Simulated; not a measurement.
# SrErAs3: a trial structure relaxed, part 2 of 2

Aim: relax a trial structure of SrErAs3 and see where it ends.

DFT PBE, scalar-relativistic, plane waves, PAW; 4f electrons in the core of a trivalent norm-conserving potential.

## (4) Final relaxation

The end of the coarse run is made exact in the group found at a tolerance of 0.06 Å and reduced to its primitive cell.

input.yaml

```yaml
crystal:
  lattice:
    - [5.8541085267, 0.0, 0.0]
    - [-2.9270542633, 5.0698067006, 0.0]
    - [0.0, 0.0, 6.2089998336]
  atoms:
    - { symbol: Sr, position: [0.0, 0.0, 0.5] }
    - { symbol: Er, position: [0.0, 0.0, 0.0] }
    - { symbol: As, position: [0.5, 0.0, 0.5] }
    - { symbol: As, position: [0.0, 0.5, 0.5] }
    - { symbol: As, position: [0.5, 0.5, 0.5] }
basis:
  ecutwfc: 770
kpoints:
  mp_grid: { grid: [6, 6, 6] }
hamiltonian:
  xc: pbe
  pseudopotentials:
    kind: paw
    paw: { Er: "pseudopotentials/pbe/nc/lanthanide_3plus/Er.nc.paw" }
scf:
  occupations: { method: gaussian, width: 0.1 }
output:
  forces: true
  stress: true
  eigenvalues: true
relax:
  adjacent_minimum: "off"
  f_tol: 0.01
  max_steps: 80
  cell: { stress_tol: 0.05 }
```

Command:

```sh
> dft run input.yaml --threads 1 --pin off --max-ram 2560MiB --backend cpu --events-out ev --progress --plain --runs-dir out
```

Standard output:

```text
Warning: RAYON_NUM_THREADS=1 ignored (pool sized by the plan → 1); use --threads N
Er: read from a norm-conserving record beside PAW files; such a site has no one-centre terms, and under a hybrid no exact exchange with its core (scaled_semilocal), whatever hamiltonian.pseudopotentials.frozen_core_exchange says
Engine: dft, aarch64-unknown-linux-gnu
Pseudopotentials: kind: paw
Pseudopotential: Sr, paw, valence charge 10, recommended cutoff 420 eV (normal), Sr.paw
Pseudopotential: Er, nc, valence charge 11, recommended cutoff 761.918815 eV (normal), <dir>
Pseudopotential: As, paw, valence charge 15, recommended cutoff 420 eV (normal), As.paw
Functional definition: PBE
  parameter kappa = 0.804
  parameter beta = 0.06672455060314922
  exchange = pbe_x(kappa = kappa, mu = beta*pi^2/3)
  correlation = pbe_c(beta = beta)
Crystal: 5 atoms, lattice volume = 184.278 Å³
Basis set: ecut = 770 eV, 8855 PW (Γ), exchange–correlation on 108×108×120 points (8 copies of the dense FFT grid, shifted against one another)
Bands: 40, of which v1, the nominal top of the filled ones, is band 33 counted from 1 (32 counted from 0)
Symmetry: 24 space group operations
Space group: P6/mmm (ITA 191), of the structure as read, at distance tolerance 5.7e-5 Å
k-points: 28 of 216
Non-local potential: Sr, projectors of the file, l = 0: 3, l = 1: 2, l = 2: 2
Non-local potential: Er, projectors of the file, l = 0: 2, l = 1: 2, l = 2: 2, l = 3: 1
Non-local potential: As, projectors of the file, l = 0: 2, l = 1: 2, l = 2: 3, l = 3: 1
PAW form: soft (Blöchl's): semilocal exchange-correlation on the pseudo side does not see the compensation charge
PAW one-centre angular grid: Sr, 110 points (default); XC on 64 Gauss nodes
PAW one-centre angular grid: As, 590 points (default); XC on 64 Gauss nodes
Initial density: superposition of atomic densities (chi_scale 0.1, normalization cell, long waves kept (reshape's long-wave potential 0.03 eV rms))
Initial wavefunctions: pseudopotential atomic-orbital guess
Functional: x = pbe(κ = 0.804, μ = 0.2195149727645171), c = pbe(β = 0.06672455060314922)
SCF iter   1: F=—  HF=-19343.015257 eV  |F-HF|=—  |Δ(HF+E_count)|=         —  Δρ=5.72e-2  dr2=2.30e1  ethr=3.10e-3  ⟨swp⟩=9.6  Hψ=5319  notcnv=0
preconditioner: auto → LDOS  [metal: Δε(μ)=0.040 eV  Ē_g=5.202 eV  σ=0.100 eV  W_gap=0.22  n_scr=28 (ndim 8)  ℏωp=12.2 eV  f_vac=0.129  D(μ)=5.06/eV (n_scr^D=28)  β→1.0]
SCF iter   2: F=—  HF=-19338.091790 eV  |F-HF|=—  |Δ(HF+E_count)|=    4.92e0  Δρ=2.00e-2  dr2=8.17e-1  ethr=3.10e-3  ⟨swp⟩=4.8  Hψ=2696  notcnv=0  defer=46
SCF iter   3: F=—  HF=-19338.078140 eV  |F-HF|=—  |Δ(HF+E_count)|=   1.36e-2  Δρ=7.61e-3  dr2=2.54e-1  ethr=1.24e-3  ⟨swp⟩=3.5  Hψ=2556  notcnv=0  defer=40
SCF iter   4: F=—  HF=-19338.002321 eV  |F-HF|=—  |Δ(HF+E_count)|=   7.58e-2  Δρ=1.75e-3  dr2=1.32e-2  ethr=3.85e-4  ⟨swp⟩=3.1  Hψ=2392  notcnv=0  defer=39
SCF iter   5: F=—  HF=-19337.998934 eV  |F-HF|=—  |Δ(HF+E_count)|=   3.39e-3  Δρ=5.44e-4  dr2=7.52e-4  ethr=2.00e-5  ⟨swp⟩=2.0  Hψ=2001  notcnv=0  defer=39
SCF iter   6: F=—  HF=-19337.999094 eV  |F-HF|=—  |Δ(HF+E_count)|=   1.61e-4  Δρ=1.48e-4  dr2=4.02e-5  ethr=1.14e-6  ⟨swp⟩=2.0  Hψ=1437  notcnv=0  defer=39
SCF iter   7: F=—  HF=-19337.999157 eV  |F-HF|=—  |Δ(HF+E_count)|=   6.22e-5  Δρ=6.27e-5  dr2=1.31e-5  ethr=6.10e-8  ⟨swp⟩=2.0  Hψ=2022  notcnv=0  defer=39
SCF iter   8: F=—  HF=-19337.999158 eV  |F-HF|=—  |Δ(HF+E_count)|=   1.65e-6  Δρ=1.24e-5  dr2=4.57e-7  ethr=1.99e-8  ⟨swp⟩=2.0  Hψ=1256  notcnv=0  defer=39
SCF iter   9: F=-19337.999158 eV  HF=-19337.999158 eV  |F-HF|=2.83e-9  |Δ(HF+E_count)|=   8.89e-8  Δρ=3.39e-6  dr2=2.89e-8  ethr=1.52e-10  ⟨swp⟩=14.0  Hψ=6270  notcnv=0
SCF 1 converged in 9 iterations: F = -19337.999158 eV  dr2 = 2.89e-8
relax step   1: F+E_penalty+E_count = -19337.99915837 eV  Δ(F+E_penalty+E_count) = +0.000e0 eV  max|allowed force component| = 1.236e-30 eV/Å  Δτ_max = 0.0000 Å  P = -0.054 GPa  Ω = 184.278 Å³  (9 SCF iters, dr2 threshold 1.00e-7 eV, accepted)
Crystal: 5 atoms, lattice volume = 183.939 Å³
Initial density: handed on by an earlier stage of this run
Initial wavefunctions: those handed on with the density
iter 1 solved again at ethr=5.25e-7 eV; its pass at ethr=3.10e-3 eV (dr2=3.47e-4 eV) is discarded
SCF iter   1: F=—  HF=-19337.999456 eV  |F-HF|=—  |Δ(HF+E_count)|=         —  Δρ=2.39e-4  dr2=3.79e-4  ethr=5.25e-7  ⟨swp⟩=2.6  Hψ=5280  notcnv=0
preconditioner: auto → LDOS  [metal: Δε(μ)=0.036 eV  Ē_g=5.390 eV  σ=0.100 eV  W_gap=0.19  n_scr=28 (ndim 8)  ℏωp=12.2 eV  f_vac=0.164  D(μ)=2.75/eV (n_scr^D=20)  β→1.0]
SCF iter   2: F=—  HF=-19337.999405 eV  |F-HF|=—  |Δ(HF+E_count)|=   5.07e-5  Δρ=9.45e-5  dr2=5.73e-5  ethr=5.25e-7  ⟨swp⟩=2.0  Hψ=1292  notcnv=0
SCF iter   3: F=—  HF=-19337.999467 eV  |F-HF|=—  |Δ(HF+E_count)|=   6.13e-5  Δρ=2.72e-5  dr2=3.22e-6  ethr=8.68e-8  ⟨swp⟩=2.0  Hψ=1386  notcnv=0
SCF iter   4: F=—  HF=-19337.999466 eV  |F-HF|=—  |Δ(HF+E_count)|=   4.79e-7  Δρ=9.92e-6  dr2=1.73e-7  ethr=4.88e-9  ⟨swp⟩=2.0  Hψ=2021  notcnv=0
SCF iter   5: F=-19337.999466 eV  HF=-19337.999466 eV  |F-HF|=6.30e-9  |Δ(HF+E_count)|=   1.88e-7  Δρ=3.86e-6  dr2=3.64e-8  ethr=1.07e-10  ⟨swp⟩=6.4  Hψ=5078  notcnv=0
SCF 2 converged in 5 iterations: F = -19337.999466 eV  dr2 = 3.64e-8
relax step   2: F+E_penalty+E_count = -19337.99946596 eV  Δ(F+E_penalty+E_count) = -3.076e-4 eV  max|allowed force component| = 3.182e-30 eV/Å  Δτ_max = 0.0000 Å  P = -0.048 GPa  Ω = 183.939 Å³  energy of the carried Pulay correction = +2.856e-6 eV  (5 SCF iters, dr2 threshold 7.08e-8 eV, accepted)
Crystal: 5 atoms, lattice volume = 183.014 Å³
Basis set: ecut = 770 eV, 8853 PW (Γ), exchange–correlation on 108×108×120 points (8 copies of the dense FFT grid, shifted against one another)
iter 1 solved again at ethr=2.89e-6 eV; its pass at ethr=3.10e-3 eV (dr2=1.91e-3 eV) is discarded
SCF iter   1: F=—  HF=-19337.999977 eV  |F-HF|=—  |Δ(HF+E_count)|=         —  Δρ=5.43e-4  dr2=2.03e-3  ethr=2.89e-6  ⟨swp⟩=2.1  Hψ=5274  notcnv=0
preconditioner: auto → LDOS  [metal: Δε(μ)=0.040 eV  Ē_g=5.402 eV  σ=0.100 eV  W_gap=0.22  n_scr=28 (ndim 8)  ℏωp=12.3 eV  f_vac=0.162  D(μ)=2.72/eV (n_scr^D=20)  β→1.0]
SCF iter   2: F=—  HF=-19337.999700 eV  |F-HF|=—  |Δ(HF+E_count)|=   2.77e-4  Δρ=2.38e-4  dr2=3.50e-4  ethr=2.89e-6  ⟨swp⟩=2.0  Hψ=1389  notcnv=0
SCF iter   3: F=—  HF=-19337.999651 eV  |F-HF|=—  |Δ(HF+E_count)|=   4.88e-5  Δρ=6.02e-5  dr2=1.55e-5  ethr=5.31e-7  ⟨swp⟩=2.0  Hψ=1406  notcnv=0
SCF iter   4: F=—  HF=-19337.999714 eV  |F-HF|=—  |Δ(HF+E_count)|=   6.30e-5  Δρ=2.17e-5  dr2=8.27e-7  ethr=2.35e-8  ⟨swp⟩=2.0  Hψ=2020  notcnv=0
SCF iter   5: F=—  HF=-19337.999713 eV  |F-HF|=—  |Δ(HF+E_count)|=   7.86e-7  Δρ=8.48e-6  dr2=1.81e-7  ethr=1.25e-9  ⟨swp⟩=2.0  Hψ=2028  notcnv=0
SCF iter   6: F=-19337.999713 eV  HF=-19337.999713 eV  |F-HF|=5.29e-9  |Δ(HF+E_count)|=   2.40e-8  Δρ=3.02e-6  dr2=2.13e-8  ethr=4.54e-11  ⟨swp⟩=4.4  Hψ=5057  notcnv=0
SCF 3 converged in 6 iterations: F = -19337.999713 eV  dr2 = 2.13e-8
relax step   3: F+E_penalty+E_count = -19337.99971332 eV  Δ(F+E_penalty+E_count) = -2.474e-4 eV  max|allowed force component| = 6.179e-31 eV/Å  Δτ_max = 0.0000 Å  P = +0.014 GPa  Ω = 183.014 Å³  energy of the carried Pulay correction = +1.072e-5 eV  (6 SCF iters, dr2 threshold 3.00e-8 eV, accepted)
Initial wavefunctions: pseudopotential atomic-orbital guess (no wavefunctions were taken with the density)
iter 1 solved again at ethr=5.85e-7 eV; its pass at ethr=3.10e-3 eV (dr2=3.86e-4 eV) is discarded
SCF iter   1: F=—  HF=-19337.999639 eV  |F-HF|=—  |Δ(HF+E_count)|=         —  Δρ=3.72e-6  dr2=2.13e-8  ethr=5.85e-7  ⟨swp⟩=3.4  Hψ=8191  notcnv=0
eigensolver tolerance schedule: the retry pair's looser diagonalisation over-reported the residual by 18087.40 of it (diagonalisation noise at an unbounded share of the residual, at the tolerance the schedule requests for it); recorded, not acted on — ethr = c·dr2/N_el stays at c = 1.0e-1
preconditioner: auto → LDOS  [metal: Δε(μ)=0.055 eV  Ē_g=5.406 eV  σ=0.100 eV  W_gap=0.30  n_scr=28 (ndim 8)  ℏωp=12.3 eV  f_vac=0.163  D(μ)=2.67/eV (n_scr^D=20)  β→1.0]
SCF iter   2: F=—  HF=-19337.999704 eV  |F-HF|=—  |Δ(HF+E_count)|=   6.49e-5  Δρ=2.83e-6  dr2=1.48e-8  ethr=3.23e-11  ⟨swp⟩=4.0  Hψ=3044  notcnv=0
SCF iter   3: F=—  HF=-19337.999704 eV  |F-HF|=—  |Δ(HF+E_count)|=   3.49e-9  Δρ=1.24e-6  dr2=3.57e-9  ethr=2.24e-11  ⟨swp⟩=2.0  Hψ=1578  notcnv=0
SCF iter   4: F=—  HF=-19337.999704 eV  |F-HF|=—  |Δ(HF+E_count)|=  4.73e-11  Δρ=4.83e-7  dr2=3.80e-10  ethr=5.40e-12  ⟨swp⟩=2.0  Hψ=1590  notcnv=0
SCF iter   5: F=—  HF=-19337.999704 eV  |F-HF|=—  |Δ(HF+E_count)|=  2.91e-11  Δρ=2.35e-7  dr2=5.97e-11  ethr=1.00e-12  ⟨swp⟩=2.0  Hψ=1579  notcnv=0
SCF iter   6: F=-19337.999704 eV  HF=-19337.999704 eV  |F-HF|=1.46e-11  |Δ(HF+E_count)|=  1.82e-11  Δρ=3.97e-8  dr2=8.00e-12  ethr=1.00e-12  ⟨swp⟩=6.2  Hψ=4520  notcnv=0
SCF 4 converged in 6 iterations: F = -19337.999704 eV  dr2 = 8.00e-12
relax step   4: F+E_penalty+E_count = -19337.99970388 eV  Δ(F+E_penalty+E_count) = +9.433e-6 eV  max|allowed force component| = 1.183e-30 eV/Å  Δτ_max = 0.0000 Å  P = +0.014 GPa  Ω = 183.014 Å³  stress off target by 2.04e-2 GPa  SCF on the basis re-selected at this cell (its energy is not comparable with the rows above)  (6 SCF iters)
basis re-selected at this cell: Δ(F+E_penalty+E_count) = +9.433e-6 eV, ΔP = -0.000 GPa vs the last step (what re-selecting the basis moved, of the pressure what is left beyond the Pulay correction that the steps carried, after the strain that the cell walked since its last selection, with what the two solves' SCF thresholds leave and, on support functions, any second-order correction that the steps lacked; it is no measure of the basis error at this ecutwfc). This SCF's stress stands 2.04e-2 GPa from its target on what of the cell is left free (relax.cell.stress_tol is 5.00e-2 GPa) and its largest allowed force component is 1.18e-30 eV/Å (relax.f_tol is 1.00e-2 eV/Å): within both
SCF converged after 6 iterations
Free energy (F): -19337.999704 eV
Harris-Foulkes:  -19337.999704 eV  (|F-HF|=1.46e-11)
Internal energy: -19337.986338 eV  (E = F + TS)
E sigma→0 (E₀):  -19337.993021 eV
Entropy (-TS):   -0.013366 eV (-2.673 meV/atom)
Fermi energy:    5.801418 eV
--- Per-component energies (eV) ---
  E_band       = -1200.280390
  E_kinetic    = 850.676741
  E_local      = -9462.810384  (includes V_loc(G=0)·N_el)
  E_nonlocal   = -1816.283354
  E_hartree    = 4585.530635
  E_xc         = -720.286949
  E_vxc        = -601.630730  (∫ρ·V_xc dr)
  E_paw        = -8198.181415  (= ΣΔE_a)
  E_vpaw       = 658.706261  (= ΣTr[D̂ρ^β])
  E_aug_tail   = -0.000010  (compensation charges beyond the density's cutoff)
  E_ewald      = -4576.631602
  E_smearing   = -0.013366  (= −TS)
  E_closure    = -0.000000  (closes the sum)
  Σ components = -19337.999704   (vs F -19337.999704, Δ=0.00e0)
--- Forces (eV/Å), atoms counted from 1 ---
  atom   1  Sr     0.00000000     0.00000000     0.00000000
  atom   2  Er    -0.00000000     0.00000000     0.00000000
  atom   3  As     0.00000000     0.00000000     0.00000000
  atom   4  As     0.00000000     0.00000000     0.00000000
  atom   5  As     0.00000000     0.00000000     0.00000000
  max |Σ_I F_I| component: 2.70e-30 eV/Å
--- Stress (GPa, compression-positive) ---
        0.020362       0.000000       0.000000
        0.000000       0.020362       0.000000
        0.000000       0.000000       0.001923
  P = ⅓ Tr σ = 0.0142 GPa (0.142 kbar)
--- Band table (eV; the first three rows and the last of 28) ---
  k-point 0: bands = ["-47.5765", "-29.6565", "-29.6289", "-29.6289", "-29.6135", "-29.6029", "-29.6029", "-29.5992", "-29.5992", "-29.5705", "-29.5484", "-29.5319", "-29.5319", "-29.5301", "-29.5301", "-29.5241", "-28.3930", "-21.3043", "-21.3043", "-21.2260", "-10.7545", "-10.6698", "-10.6698", "-6.1527", "-3.0396", "-3.0396", "1.1246", "3.2238", "3.4887", "3.4887", "3.9397", "5.8169", "5.8169", "5.8513", "6.2609", "6.2609", "6.8263", "6.8263", "8.7720", "10.4215"]
  k-point 1: bands = ["-47.5765", "-29.6565", "-29.6289", "-29.6289", "-29.6135", "-29.6029", "-29.6029", "-29.5992", "-29.5992", "-29.5705", "-29.5484", "-29.5319", "-29.5319", "-29.5301", "-29.5301", "-29.5241", "-28.3940", "-21.3043", "-21.3043", "-21.2196", "-10.7819", "-10.6706", "-10.6706", "-6.1497", "-3.0380", "-3.0380", "1.1269", "2.8930", "3.4745", "3.4745", "4.5242", "5.9958", "5.9958", "6.0038", "6.0038", "6.0713", "7.1323", "7.1323", "8.7736", "9.5855"]
  k-point 2: bands = ["-47.5765", "-29.6565", "-29.6289", "-29.6289", "-29.6135", "-29.6029", "-29.6029", "-29.5992", "-29.5992", "-29.5705", "-29.5484", "-29.5319", "-29.5319", "-29.5301", "-29.5301", "-29.5241", "-28.3962", "-21.3042", "-21.3042", "-21.2067", "-10.8363", "-10.6722", "-10.6722", "-6.1438", "-3.0347", "-3.0347", "1.1315", "2.5551", "3.4487", "3.4487", "5.6436", "5.7185", "5.7185", "6.4917", "6.4917", "6.5542", "7.5190", "7.5190", "8.4679", "8.4679"]
  k-point 27: bands = ["-47.5765", "-29.6372", "-29.6372", "-29.6183", "-29.6129", "-29.6063", "-29.6063", "-29.5989", "-29.5913", "-29.5913", "-29.5372", "-29.5372", "-29.5346", "-29.5304", "-29.5272", "-29.5272", "-28.4040", "-21.3045", "-21.3045", "-21.2002", "-10.8600", "-10.7429", "-10.7429", "-4.6700", "-4.6700", "-3.2087", "3.4687", "3.4687", "3.5639", "3.7163", "3.7163", "4.6113", "6.4293", "6.4293", "6.8183", "6.8183", "7.0193", "7.0193", "7.2351", "7.3145"]
--- Relaxed structure (3 steps of the walk, 3 accepted, 1 SCFs on fresh bases) ---
  F+E_penalty+E_count = -19337.99970388 eV   max|allowed force component| = 1.183e-30 eV/Å   (the final SCF, on the basis selected at the relaxed cell)
  cell:  # Å, volume = 183.0143 Å³
    - [5.851078711420819, -2.8852484176703084e-11, 0.0]
    - [-2.9255393556854226, 5.067182803647174, 0.0]
    - [0.0, 0.0, 6.172803775053205]
  atoms:
    - { symbol: Sr, position: [-8.104372758777747e-36, 1.1708091894608039e-35, 0.5] }
    - { symbol: Er, position: [1.988910366034862e-36, -1.0041160348914212e-36, 0.0] }
    - { symbol: As, position: [0.5, -4.0389678347315804e-28, 0.5] }
    - { symbol: As, position: [-2.7755575615628914e-17, 0.5, 0.5] }
    - { symbol: As, position: [0.5, 0.5, 0.5] }
```

Wall time 2.1 min (1 thread of Arm Neoverse V1, shared host); peak memory 0.76 GiB.

Relaxation path:

| step | E - E(step 1) (eV/cell) | largest force component (eV/Å) | pressure (GPa) | volume (Å³) |
| --- | --- | --- | --- | --- |
| 1 | 0.0000 | 0.0000 | -0.05 | 184.28 |
| 2 | -0.0003 | 0.0000 | -0.05 | 183.94 |
| 3 | -0.0006 | 0.0000 | 0.01 | 183.01 |
| 4 | -0.0005 | 0.0000 | 0.01 | 183.01 |

Step 1 is the start. Step 4 repeats the geometry before it on a plane-wave basis chosen anew for that cell, so its energy need not be comparable with the rows above.

|  | before | after | change |
| --- | --- | --- | --- |
| a (Å) | 5.854 | 5.851 | -0.1 % |
| b (Å) | 5.854 | 5.851 | -0.1 % |
| c (Å) | 6.209 | 6.173 | -0.6 % |
| volume (Å³/atom) | 36.86 | 36.60 | -0.7 % |
| shortest distance (Å) | 2.927 | 2.926 | -0.1 % |
| space group (0.01 Å) | P6/mmm | P6/mmm | same |

Forces and stress were held to the start's 24 operations: a distortion of lower symmetry was not tested.

## (5) The same system, input altered

input.yaml: that of step 4 with these lines changed.

```diff
@@ -2,5 +2,5 @@
   lattice:
-    - [5.8541085267, 0.0, 0.0]
-    - [-2.9270542633, 5.0698067006, 0.0]
-    - [0.0, 0.0, 6.2089998336]
+    - [5.8510787114, 0.0, 0.0]
+    - [-2.9255393557, 5.0671828036, 0.0]
+    - [0.0, 0.0, 6.1728037751]
   atoms:
@@ -22,10 +22,7 @@
   occupations: { method: gaussian, width: 0.1 }
+  convergence: { dr2_threshold: 1.0e-14 }
+  max_iter: 100
 output:
   forces: true
+  eigenvalues: true
   stress: true
-  eigenvalues: true
-relax:
-  adjacent_minimum: "off"
-  f_tol: 0.01
-  max_steps: 80
-  cell: { stress_tol: 0.05 }
```

Command:

```sh
> dft run input.yaml --threads 1 --pin off --max-ram 2560MiB --backend cpu --events-out ev --progress --plain --runs-dir out
```

Standard output, cut to the lines that bear on the results:

```text
Warning: RAYON_NUM_THREADS=1 ignored (pool sized by the plan → 1); use --threads N
Er: read from a norm-conserving record beside PAW files; such a site has no one-centre terms, and under a hybrid no exact exchange with its core (scaled_semilocal), whatever hamiltonian.pseudopotentials.frozen_core_exchange says
[...]
[... 2 set-up lines as earlier in the session ...]
[...]
  atom   2  Er     0.00000000     0.00000000     0.00000000
  atom   3  As     0.00000000    -0.00000000     0.00000000
  atom   4  As     0.00000000    -0.00000000     0.00000000
  atom   5  As    -0.00000000     0.00000000     0.00000000
[...]
--- Stress (GPa, compression-positive) ---
        0.020363       0.000000       0.000000
        0.000000       0.020363       0.000000
        0.000000       0.000000       0.001920
  P = ⅓ Tr σ = 0.0142 GPa (0.142 kbar)
--- Band table (eV; the first three rows and the last of 28) ---
[...]
```

Wall time 49 s (1 thread of Arm Neoverse V1, shared host); peak memory 0.72 GiB.

## (6) Can this result be trusted?

This run ends as converged, with warnings (mixed paw set). Convergence says nothing about whether the input makes sense.

Look at the input: scf.convergence.dr2_threshold is 1.0e-14. The risk: threshold needlessly tight. No harm here: the energy lies within 1 meV an atom of the sound run's.

The way back: delete scf.convergence.dr2_threshold (the default then holds).

| run | ending | energy change | pressure (GPa) | gap (eV) | force (eV/Å) | cycles | time |
| --- | --- | --- | --- | --- | --- | --- | --- |
| step 4 | converged | 0 | 0.0 | 0.00 | 0.00 | - | 2.1 min |
| altered | converged | 0.0 meV/atom | 0.0 | 0.00 | 0.00 | 15 | 49 s |

Same state: the changed convergence setting leaves the energy within 0.5 meV/atom.

## (7) Outcome

This closing draws on all 2 parts. Changes of volume or cell count from the first structure of part 1.

| quantity | value |
| --- | --- |
| symmetry at the end (tolerance 0.05 Å) | space group P6/mmm (No. 191) |
| conventional cell | a = 5.851 Å, b = 5.851 Å, c = 6.173 Å, α = 90.00°, β = 90.00°, γ = 120.00° |
| volume | 36.60 Å³/atom |
| energy over the elements | +0.61 eV/atom |
| gap on the mesh | none (metal) |

What this shows: The symmetry goes from space group P-62m (No. 189) to space group P6/mmm (No. 191), and the volume per atom grows by 43.6 % from the first guess. With a positive formation energy it can't be a ground state. No finished test with a distortion of lower symmetry is shown, so the end may be a saddle point. The runs treat Er without spin-orbit coupling. The lanthanide's 4f electrons sit in the core of its potential, so it is trivalent by construction and shows no f bands or moments.

